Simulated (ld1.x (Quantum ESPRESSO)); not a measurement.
# Pseudopotential generation for barium: TM, PBEsol

Task: generate the file, and judge it by its errors in other configurations, its logarithmic derivatives, its ghosts and its cutoff.

Program: ld1.x (Quantum ESPRESSO) 7.5. Reference atom: PBEsol, scalar-relativistic, spherical and spin-unpolarised. All values are calculated.

### 1 Settings

Typed settings, in words:

```
element                        : barium (Ba, Z = 56)
type                           : norm-conserving Troullier–Martins (Kleinman–Bylander form)
frozen core                    : [Kr] 4d10
valence charge                 : 10
reference configuration        : 5s2 5p6 5d0 6s2 6p0
partial waves                  : 5s (bound): rc 2.70 bohr; 5d (bound, empty): rc 4.10 bohr; 5p (bound): rc 2.45 bohr
occupied shells without a wave : 6s
local potential                : the p channel
core correction                : Bessel-smoothed model core inside 1.80 bohr
```

The nodes and maxima of the atom's own shells, from an earlier all-electron run, set the scale for the radii.

All-electron outer shells of the reference configuration (PBEsol, scalar-relativistic, ld1.x):

| shell | level (eV) | outermost node (bohr) | outermost maximum (bohr) |
| --- | --- | --- | --- |
| 4p | -180.78 | 0.35 | 0.65 |
| 4d | -89.61 | 0.32 | 0.70 |
| 5s | -33.70 | 0.80 | 1.47 |
| 5p | -18.74 | 0.86 | 1.67 |
| 6s | -3.25 | 1.97 | 4.16 |
| 5d | -2.03 | 1.00 | 2.49 |
| 6p | -1.23 | 2.36 | 5.40 |

### 2 The generation run

File Ba.in:

```
 &input
   title='Ba', zed=56., rel=1, dft='PBESOL', iswitch=3,
   config='[Xe] 5d0 6s2 6p0',
   nld=3, rlderiv=4.45, eminld=-4.0, emaxld=5.0, deld=0.02
 /
 &inputp
   pseudotype=2, tm=.true., lloc=1,
   nlcc=.true., new_core_ps=.true., rcore=1.80,
   file_pseudopw='Ba.UPF', file_wfcaegen='ae.wfc', file_wfcncgen='nc.wfc', file_beta='beta', file_chi='chi'
 /
3
5S  1  0   2.00   0.00  2.70  2.70  0.0
5D  3  2   0.00   0.00  4.10  4.10  0.0
5P  2  1   6.00   0.00  2.45  2.45  0.0
 &test
   configts(1)='5s2 5p6 5d0 6s2 6p0'
 /
```

Started as:

```
$ ld1.x < Ba.in > Ba.out
```

The output, Ba.out (without the banner and most projector matrices):

```text
     Program LD1 v.7.5
     --------------------------- All-electron run ----------------------------

     Ba
     scalar relativistic calculation

     atomic number is 56.00
     dft =PBESOL   lsd =0 sic =0 latt =0  beta=0.20 tr2=1.0E-14
     Exchange-correlation= PBESOL
                           (   1   4  10   8   0   0   0)
     mesh =1251 r(mesh) =  99.44933 a.u. xmin = -7.00 dx = 0.01250
     1 Ry =  13.60569312 eV, c = 137.03599908

     n l     nl                  e(Ry)          e(Ha)          e(eV)
     1 0     1S 1( 2.00)     -2737.2946     -1368.6473    -37242.7898
     2 0     2S 1( 2.00)      -432.6795      -216.3397     -5886.9044
     2 1     2P 1( 6.00)      -388.0417      -194.0208     -5279.5762
     3 0     3S 1( 2.00)       -91.3165       -45.6583     -1242.4245
     3 1     3P 1( 6.00)       -77.0084       -38.5042     -1047.7523
     4 0     4S 1( 2.00)       -17.9031        -8.9516      -243.5845
     4 1     4P 1( 6.00)       -13.2869        -6.6435      -180.7778
     3 2     3D 1(10.00)       -56.2159       -28.1079      -764.8561
     5 0     5S 1( 2.00)        -2.4771        -1.2386       -33.7033
     5 1     5P 1( 6.00)        -1.3775        -0.6887       -18.7413
     4 2     4D 1(10.00)        -6.5862        -3.2931       -89.6093
     5 2     5D 1( 0.00)        -0.1491        -0.0745        -2.0282
     6 0     6S 1( 2.00)        -0.2386        -0.1193        -3.2466
     6 1     6P 1( 0.00)        -0.0904        -0.0452        -1.2294

     final scf error:  1.0E-14 reached in  25 iterations

     Etot =  -16264.727133 Ry,   -8132.363567 Ha, -221292.886106 eV

     Ekin =   17169.493435 Ry,    8584.746717 Ha,  233602.858751 eV
     Encl =  -39362.846359 Ry,  -19681.423179 Ha, -535558.808002 eV
     Eh   =    6317.105718 Ry,    3158.552859 Ha,   85948.601827 eV
     Exc  =    -388.479928 Ry,    -194.239964 Ha,   -5285.538681 eV

     normalization and overlap integrals

     s(1S/1S) =  1.000000  <r> =   0.0256  <r2> =    0.0009  r(max) =   0.0164
     s(2S/2S) =  1.000000  <r> =   0.1098  <r2> =    0.0142  r(max) =   0.0930
     s(2P/2P) =  1.000000  <r> =   0.0962  <r2> =    0.0113  r(max) =   0.0742
     s(3S/3S) =  1.000000  <r> =   0.2921  <r2> =    0.0975  r(max) =   0.2657
     s(3P/3P) =  1.000000  <r> =   0.2901  <r2> =    0.0975  r(max) =   0.2591
     s(4S/4S) =  1.000000  <r> =   0.6741  <r2> =    0.5127  r(max) =   0.6217
     s(4P/4P) =  1.000000  <r> =   0.7158  <r2> =    0.5827  r(max) =   0.6535
     s(3D/3D) =  1.000000  <r> =   0.2667  <r2> =    0.0839  r(max) =   0.2148
     s(5S/5S) =  1.000000  <r> =   1.6374  <r2> =    3.0154  r(max) =   1.4728
     s(5P/5P) =  1.000000  <r> =   1.9200  <r2> =    4.1879  r(max) =   1.6689
     s(4D/4D) =  1.000000  <r> =   0.8007  <r2> =    0.7451  r(max) =   0.6957
     s(5D/5D) =  1.000000  <r> =   3.5499  <r2> =   15.4255  r(max) =   2.4897
     s(6S/6S) =  1.000000  <r> =   4.7654  <r2> =   25.6518  r(max) =   4.1564
     s(6P/6P) =  1.000000  <r> =   6.3770  <r2> =   46.3946  r(max) =   5.4040

     ------------------------ End of All-electron run ------------------------

     --------------------- Generating NC pseudopotential ---------------------

      Generating local pot.: lloc=1, matching radius rcloc =   2.4500

      Computing core charge for nlcc:

       r > 1.82 : true rho core
      Core charge pseudized with two Bessel functions
      Integrated core pseudo-charge :   6.17

      Wfc   5S  rcut= 2.717  Using Troullier-Martins method

      Wfc   5D  rcut= 4.054  Using Troullier-Martins method

     ------------------- End of pseudopotential generation -------------------

     [... the all-electron block is printed once more ...]


     Computing logarithmic derivative in   4.45229

       Warning: n=3, l=1 expected 1 nodes, found 0
       Setting wfc to zero for this iteration
       (This warning will only be printed once per wavefunction)

     Computing logarithmic derivative in   4.45229
     Computing the partial wave expansion
     R is outside the sphere for l=    0 j= 0.00
       no projector for channel:   1
     R is outside the sphere for l=    2 j= 0.00

     ---------------------- Testing the pseudopotential ----------------------

     Ba
     scalar relativistic calculation

     atomic number is 56.00   valence charge is 10.00
     dft =PBESOL   lsd =0 sic =0 latt =0  beta=0.20 tr2=1.0E-14
     mesh =1251 r(mesh) =  99.44933 xmin = -7.00 dx = 0.01250

     n l     nl             e AE (Ry)        e PS (Ry)    De AE-PS (Ry)
     1 0     5S   1( 2.00)       -2.47715       -2.47715       -0.00000
     2 1     5P   1( 6.00)       -1.37746       -1.37746        0.00000
     3 2     5D   1( 0.00)       -0.14907       -0.14907        0.00000
     2 0     6S   1( 2.00)       -0.23862       -0.21467       -0.02395  !
     3 1     6P   1( 0.00)       -0.09036       -0.09036        0.00000

     eps = 3.6E-15  iter = 19

     Etot =  -16264.727133 Ry,   -8132.363567 Ha, -221292.886106 eV
     Etotps =   -56.784058 Ry,     -28.392029 Ha,    -772.586473 eV

     Ekin =      11.411813 Ry,       5.705906 Ha,     155.265622 eV
     Encl =     -93.442340 Ry,     -46.721170 Ha,   -1271.347805 eV
     Ehrt =      39.190910 Ry,      19.595455 Ha,     533.219491 eV
     Ecxc =     -14.064358 Ry,      -7.032179 Ha,    -191.355336 eV
     (Ecc =      -5.476736 Ry,      -2.738368 Ha,     -74.514789 eV)
     Epseu=       0.119917 Ry,       0.059959 Ha,       1.631554 eV

     ---------------------- End of pseudopotential test ----------------------
```

It took 1.9 s on 1 thread, shared host. This counts the later configuration tests of the new file too.

All-electron and pseudo partial waves u(r) = r·R(r), from the program's wave files:

| r (bohr) | 5s AE | 5s PS | 5d AE | 5d PS |
| --- | --- | --- | --- | --- |
| 0.205 | 0.3271 | 0.1541 | 0.1340 | 0.0018 |
| 0.410 | -0.3026 | 0.3047 | -0.1286 | 0.0138 |
| 0.615 | -0.4295 | 0.4485 | -0.2333 | 0.0437 |
| 0.820 | 0.0601 | 0.5806 | -0.1408 | 0.0950 |
| 1.025 | 0.5479 | 0.6941 | 0.0222 | 0.1657 |
| 1.230 | 0.8306 | 0.7785 | 0.1832 | 0.2492 |
| 1.435 | 0.9242 | 0.8217 | 0.3159 | 0.3357 |
| 1.640 | 0.8932 | 0.8143 | 0.4148 | 0.4152 |
| 1.845 | 0.7968 | 0.7568 | 0.4826 | 0.4799 |
| 2.050 | 0.6753 | 0.6618 | 0.5245 | 0.5253 |
| 2.255 | 0.5527 | 0.5502 | 0.5465 | 0.5511 |
| 2.460 | 0.4412 | 0.4411 | 0.5536 | 0.5601 |
| 2.665 | 0.3459 | 0.3459 | 0.5502 | 0.5562 |
| 2.870 | 0.2675 | 0.2675 | 0.5397 | 0.5440 |
| 3.075 | 0.2048 | 0.2048 | 0.5246 | 0.5271 |
| 3.280 | 0.1556 | 0.1556 | 0.5068 | 0.5079 |
| 3.485 | 0.1176 | 0.1176 | 0.4876 | 0.4879 |
| 3.690 | 0.0885 | 0.0885 | 0.4675 | 0.4676 |
| 3.895 | 0.0664 | 0.0664 | 0.4471 | 0.4471 |
| 4.100 | 0.0496 | 0.0496 | 0.4265 | 0.4265 |
| 4.305 | 0.0370 | 0.0370 | 0.4058 | 0.4058 |
| 4.510 | 0.0275 | 0.0275 | 0.3853 | 0.3853 |
| 4.715 | 0.0204 | 0.0204 | 0.3650 | 0.3650 |
| 4.920 | 0.0152 | 0.0152 | 0.3451 | 0.3451 |
| 5.125 | 0.0112 | 0.0112 | 0.3255 | 0.3255 |
| 5.330 | 0.0083 | 0.0083 | 0.3065 | 0.3065 |

### 3 Transferability test

File Ba.test.in:

```
 &input
   title='Ba', zed=56., rel=1, dft='PBESOL', iswitch=2,
   config='[Xe] 5d0 6s2 6p0'
 /
 &test
   file_pseudo='Ba.UPF', nconf=8,
   configts(1)='5s2 5p6 5d0 6s2 6p0',
   configts(2)='5s2 5p6 5d0 6s1 6p0',
   configts(3)='5s2 5p6 5d0 6s0 6p0',
   configts(4)='5s2 5p6 5d0 6s1.5 6p0',
   configts(5)='5s2 5p6 5d1 6s1 6p0',
   configts(6)='5s1 5p6 5d0 6s2 6p0',
   configts(7)='5s2 5p6 5d0.5 6s1.5 6p0',
   configts(8)='5s2 5p6 5d1 6s0 6p0'
 /
```

Started as:

```
$ ld1.x < Ba.test.in > Ba.test.out
```

Ba.test.out, the pseudopotential blocks, each with the warnings that came before it:

```text
     Warning: n=3, l=1 expected 1 nodes, found 0
     ---------------------- Testing the pseudopotential ----------------------

     Ba
     scalar relativistic calculation

     atomic number is 56.00   valence charge is 10.00
     dft =PBESOL   lsd =0 sic =0 latt =0  beta=0.20 tr2=1.0E-14
     mesh =1251 r(mesh) =  99.44933 xmin = -7.00 dx = 0.01250

     n l     nl             e AE (Ry)        e PS (Ry)    De AE-PS (Ry)
     1 0     5S   1( 2.00)       -2.47715       -2.47715       -0.00000
     2 1     5P   1( 6.00)       -1.37746       -1.37746        0.00000
     3 2     5D   1( 0.00)       -0.14907       -0.14907        0.00000
     2 0     6S   1( 2.00)       -0.23862       -0.21467       -0.02395  !
     3 1     6P   1( 0.00)       -0.09036       -0.09036        0.00000

     eps = 7.8E-15  iter = 22

     Etot =  -16264.727133 Ry,   -8132.363567 Ha, -221292.886106 eV
     Etotps =   -56.784059 Ry,     -28.392029 Ha,    -772.586480 eV

     Ekin =      11.411812 Ry,       5.705906 Ha,     155.265616 eV
     Encl =     -93.442340 Ry,     -46.721170 Ha,   -1271.347807 eV
     Ehrt =      39.190910 Ry,      19.595455 Ha,     533.219493 eV
     Ecxc =     -14.064358 Ry,      -7.032179 Ha,    -191.355336 eV
     (Ecc =      -5.476736 Ry,      -2.738368 Ha,     -74.514789 eV)
     Epseu=       0.119917 Ry,       0.059959 Ha,       1.631554 eV

     ---------------------- End of pseudopotential test ----------------------

     ---------------------- Testing the pseudopotential ----------------------

     Ba
     [...]
     n l     nl             e AE (Ry)        e PS (Ry)    De AE-PS (Ry)
     1 0     5S   1( 2.00)       -2.89515       -2.87834       -0.01681  !
     2 1     5P   1( 6.00)       -1.79222       -1.77572       -0.01650  !
     3 2     5D   1( 0.00)       -0.52036       -0.51594       -0.00442
     2 0     6S   1( 1.00)       -0.55767       -0.53829       -0.01938  !
     3 1     6P   1( 0.00)       -0.36494       -0.36494        0.00000

     eps = 5.8E-15  iter = 15

     Etot =  -16264.331620 Ry,   -8132.165810 Ha, -221287.504874 eV
     Etotps =   -56.411350 Ry,     -28.205675 Ha,    -767.515517 eV
     dEtot_ae =       0.395513 Ry
     dEtot_ps =       0.372709 Ry,   Delta E=       0.022804 Ry

     [...]
     ---------------------- End of pseudopotential test ----------------------

     ---------------------- Testing the pseudopotential ----------------------

     Ba
     [...]
     n l     nl             e AE (Ry)        e PS (Ry)    De AE-PS (Ry)
     1 0     5S   1( 2.00)       -3.38303       -3.34071       -0.04232  !
     2 1     5P   1( 6.00)       -2.27298       -2.23272       -0.04026  !
     3 2     5D   1( 0.00)       -0.94470       -0.93346       -0.01124  !
     2 0     6S   1( 0.00)       -0.89702       -0.89523       -0.00179
     3 1     6P   1( 0.00)       -0.65088       -0.65088        0.00000

     eps = 8.2E-15  iter = 11

     Etot =  -16263.604432 Ry,   -8131.802216 Ha, -221277.610978 eV
     Etotps =   -55.696394 Ry,     -27.848197 Ha,    -757.788048 eV
     dEtot_ae =       1.122701 Ry
     dEtot_ps =       1.087665 Ry,   Delta E=       0.035037 Ry

     [...]
     ---------------------- End of pseudopotential test ----------------------

     ---------------------- Testing the pseudopotential ----------------------

     Ba
     [...]
     n l     nl             e AE (Ry)        e PS (Ry)    De AE-PS (Ry)
     1 0     5S   1( 2.00)       -2.67634       -2.66855       -0.00779  !
     2 1     5P   1( 6.00)       -1.57539       -1.56769       -0.00769  !
     3 2     5D   1( 0.00)       -0.32696       -0.32468       -0.00228
     2 0     6S   1( 1.50)       -0.39427       -0.37083       -0.02345  !
     3 1     6P   1( 0.00)       -0.22347       -0.22347        0.00000

     eps = 1.2E-15  iter = 31

     Etot =  -16264.569351 Ry,   -8132.284676 Ha, -221290.739369 eV
     Etotps =   -56.638226 Ry,     -28.319113 Ha,    -770.602319 eV
     dEtot_ae =       0.157782 Ry
     dEtot_ps =       0.145833 Ry,   Delta E=       0.011949 Ry

     [...]
     ---------------------- End of pseudopotential test ----------------------

     ---------------------- Testing the pseudopotential ----------------------

     Ba
     [...]
     n l     nl             e AE (Ry)        e PS (Ry)    De AE-PS (Ry)
     1 0     5S   1( 2.00)       -2.38487       -2.37318       -0.01170  !
     2 1     5P   1( 6.00)       -1.29279       -1.27922       -0.01357  !
     3 2     5D   1( 1.00)       -0.09983       -0.09440       -0.00543  !
     2 0     6S   1( 1.00)       -0.20616       -0.18656       -0.01960  !
     3 1     6P   1( 0.00)       -0.07300       -0.07300        0.00000

     eps = 4.8E-15  iter = 18

     Etot =  -16264.628568 Ry,   -8132.314284 Ha, -221291.545056 eV
     Etotps =   -56.703887 Ry,     -28.351943 Ha,    -771.495683 eV
     dEtot_ae =       0.098565 Ry
     dEtot_ps =       0.080172 Ry,   Delta E=       0.018393 Ry

     [...]
     ---------------------- End of pseudopotential test ----------------------

     ---------------------- Testing the pseudopotential ----------------------

     Ba
     [...]
     n l     nl             e AE (Ry)        e PS (Ry)    De AE-PS (Ry)
     1 0     5S   1( 1.00)       -3.24940       -3.28278        0.03338  !
     2 1     5P   1( 6.00)       -2.10248       -2.11799        0.01551  !
     3 2     5D   1( 0.00)       -0.71319       -0.71292       -0.00027
     2 0     6S   1( 2.00)       -0.66816       -0.62538       -0.04278  !
     3 1     6P   1( 0.00)       -0.43905       -0.43905        0.00000

     eps = 5.0E-15  iter = 14

     Etot =  -16261.872719 Ry,   -8130.936360 Ha, -221254.049825 eV
     Etotps =   -53.911899 Ry,     -26.955950 Ha,    -733.508756 eV
     dEtot_ae =       2.854414 Ry
     dEtot_ps =       2.872160 Ry,   Delta E=      -0.017746 Ry

     [...]
     ---------------------- End of pseudopotential test ----------------------

     ---------------------- Testing the pseudopotential ----------------------

     Ba
     [...]
     n l     nl             e AE (Ry)        e PS (Ry)    De AE-PS (Ry)
     1 0     5S   1( 2.00)       -2.42702       -2.41964       -0.00738  !
     2 1     5P   1( 6.00)       -1.33149       -1.32320       -0.00829  !
     3 2     5D   1( 0.50)       -0.12201       -0.11817       -0.00384
     2 0     6S   1( 1.50)       -0.22111       -0.19898       -0.02213  !
     3 1     6P   1( 0.00)       -0.08073       -0.08073        0.00000

     eps = 9.0E-15  iter = 31

     Etot =  -16264.679953 Ry,   -8132.339976 Ha, -221292.244184 eV
     Etotps =   -56.747286 Ry,     -28.373643 Ha,    -772.086154 eV
     dEtot_ae =       0.047180 Ry
     dEtot_ps =       0.036773 Ry,   Delta E=       0.010407 Ry

     [...]
     ---------------------- End of pseudopotential test ----------------------

     ---------------------- Testing the pseudopotential ----------------------

     Ba
     [...]
     n l     nl             e AE (Ry)        e PS (Ry)    De AE-PS (Ry)
     1 0     5S   1( 2.00)       -2.75910       -2.73951       -0.01959  !
     2 1     5P   1( 6.00)       -1.66660       -1.64452       -0.02209  !
     3 2     5D   1( 1.00)       -0.43118       -0.43122        0.00004
     2 0     6S   1( 0.00)       -0.48959       -0.48956       -0.00003
     3 1     6P   1( 0.00)       -0.31044       -0.31044        0.00000

     eps = 9.4E-15  iter = 19

     Etot =  -16264.283729 Ry,   -8132.141864 Ha, -221286.853277 eV
     Etotps =   -56.370001 Ry,     -28.185001 Ha,    -766.952940 eV
     dEtot_ae =       0.443405 Ry
     dEtot_ps =       0.414057 Ry,   Delta E=       0.029347 Ry

     [...]
     ---------------------- End of pseudopotential test ----------------------
```

Energies count from the reference configuration 5s2 5p6 5d0 6s2 6p0; the error is all-electron less pseudo.

| valence configuration | charge | ΔE all-electron (eV) | error AE − PS (meV) |
| --- | --- | --- | --- |
| 5s2 5p6 5d0 6s1 6p0 | +1 | 5.381 | +310 |
| 5s2 5p6 5d0 6s0 6p0 | +2 | 15.275 | +477 |
| 5s2 5p6 5d0 6s1.5 6p0 | +0.5 | 2.147 | +163 |
| 5s2 5p6 5d1 6s1 6p0 | 0 | 1.341 | +250 |
| 5s1 5p6 5d0 6s2 6p0 | +1 | 38.836 | -241 |
| 5s2 5p6 5d0.5 6s1.5 6p0 | 0 | 0.642 | +142 |
| 5s2 5p6 5d1 6s0 6p0 | +1 | 6.033 | +399 |

### 4 Scattering by logarithmic derivatives

Taken from the files of the generation run. The phase is arctan(r·u′/u) with u = r·R, unwrapped, with energies in Ry. A pole is an energy at which the radial function vanishes at the test radius. The pseudo phase is shifted by a multiple of π to meet the all-electron one at the reference energy. Levels narrower than the energy grid can be missing from the poles. The last column is the largest difference on the grid between −1 and +1 Ry.

| channel | radius (bohr) | reference (Ry) | poles AE | poles PS | window around the reference with phases within 0.05 rad (Ry) | largest difference near zero (rad) |
| --- | --- | --- | --- | --- | --- | --- |
| s | 4.45 | -2.48 | -2.46, 0.51, 3.70 | -2.46, 0.69, 3.52 | below -0.5 | 0.340 |
| p | 4.45 | -1.38 | -1.36, 1.11, 4.47 | -1.36, 1.03, 3.99 | below 0.0 | 0.088 |
| d | 4.45 | -0.15 | 0.07, 2.27 | 0.07, 2.28 | below 3.6 | 0.008 |

Phases (rad) along the scan:

| E (Ry) | s AE | s PS | p AE | p PS |
| --- | --- | --- | --- | --- |
| -4.00 | 1.451 | 1.451 | 1.453 | 1.453 |
| -3.52 | 1.442 | 1.442 | 1.444 | 1.444 |
| -3.04 | 1.430 | 1.430 | 1.433 | 1.433 |
| -2.56 | 1.405 | 1.405 | 1.419 | 1.419 |
| -2.08 | -1.745 | -1.745 | 1.397 | 1.397 |
| -1.60 | -1.780 | -1.780 | 1.347 | 1.347 |
| -1.12 | -1.847 | -1.844 | -1.780 | -1.780 |
| -0.64 | -2.051 | -2.027 | -1.890 | -1.891 |
| -0.16 | -3.905 | -3.565 | -2.257 | -2.275 |
| 0.32 | -4.641 | -4.577 | -4.203 | -4.248 |
| 0.80 | -4.790 | -4.739 | -4.626 | -4.644 |
| 1.28 | -4.930 | -4.844 | -4.749 | -4.770 |
| 1.76 | -5.474 | -5.038 | -4.851 | -4.898 |
| 2.24 | -7.449 | -6.730 | -5.075 | -5.435 |
| 2.72 | -7.719 | -7.660 | -6.955 | -7.513 |
| 3.20 | -7.803 | -7.799 | -7.654 | -7.745 |
| 3.68 | -7.852 | -7.881 | -7.772 | -7.821 |
| 4.16 | -7.893 | -8.028 | -7.828 | -7.871 |
| 4.64 | -7.940 | -10.580 | -7.867 | -7.919 |

### 5 Cutoff and ghost test in a Bessel basis

A separate test, outside the generator: the pseudo-atom's Hamiltonian at the reference potential is diagonalised in spherical Bessel functions j_l(qr) that vanish at 20 bohr, with q² up to the cutoff.

All-electron valence levels (Ry): 5s -2.4771, 6s -0.2386, 5d -0.1491, 5p -1.3775, 6p -0.0904. The lowest levels of each channel (Ry) by cutoff; the last column sums, over occupied levels, occupation times the distance from the level at 400 Ry. A positive value at high cutoff is not a bound level.

| cutoff (Ry) | s #1 | s #2 | d #1 | p #1 | p #2 | f #1 | Σ f·Δε (mRy) |
| --- | --- | --- | --- | --- | --- | --- | --- |
| 8 | -2.4615 | -0.2132 | -0.1467 | -1.3675 | -0.0913 | 0.0846 | 94.2 |
| 10 | -2.4710 | -0.2139 | -0.1488 | -1.3681 | -0.0918 | 0.0846 | 69.8 |
| 12 | -2.4752 | -0.2140 | -0.1490 | -1.3695 | -0.0918 | 0.0846 | 53.2 |
| 15 | -2.4759 | -0.2140 | -0.1490 | -1.3742 | -0.0920 | 0.0846 | 23.7 |
| 18 | -2.4761 | -0.2144 | -0.1491 | -1.3763 | -0.0922 | 0.0846 | 9.9 |
| 25 | -2.4769 | -0.2146 | -0.1491 | -1.3772 | -0.0923 | 0.0846 | 2.2 |
| 30 | -2.4771 | -0.2146 | -0.1491 | -1.3773 | -0.0923 | 0.0846 | 1.4 |
| 35 | -2.4771 | -0.2147 | -0.1491 | -1.3774 | -0.0923 | 0.0846 | 0.5 |
| 40 | -2.4771 | -0.2147 | -0.1491 | -1.3775 | -0.0923 | 0.0846 | 0.1 |
| 45 | -2.4771 | -0.2147 | -0.1491 | -1.3775 | -0.0923 | 0.0846 | 0.1 |
| 400 | -2.4771 | -0.2147 | -0.1491 | -1.3775 | -0.0923 | 0.0846 | 0.0 |

The sum stays within 10 mRy from 18 Ry and within 1 mRy from 35 Ry. The sum leaves out empty levels, which can need more. Ghost test: no level below the all-electron spectrum of its channel (s, d, p, f tested).

### 6 Results

| quantity | value |
| --- | --- |
| cutoffs for 10 and 1 mRy, occupied levels | 18 Ry and 35 Ry |
| bound ghosts | none found |
| largest miss of a reference level | 326 meV (6s) |
| largest test error (AE − PS) | +477 meV, for 5s2 5p6 5d0 6s0 6p0 |
| largest phase difference near zero energy, channels read | 0.340 rad |

In words: Already in the reference configuration the 6s level is off by 326 meV; it has no partial wave or projector of its own. The worst unpolarised test, 5s2 5p6 5d0 6s0 6p0, is off by 477 meV on 15.3 eV; by total energies transferability rates as poor. It counts as soft on the atom at that tolerance, with 18 Ry needed at the looser tolerance. It is free of bound ghosts as far as tested. Near zero energy the largest phase difference among the channels read is 0.34 rad, in the s channel.
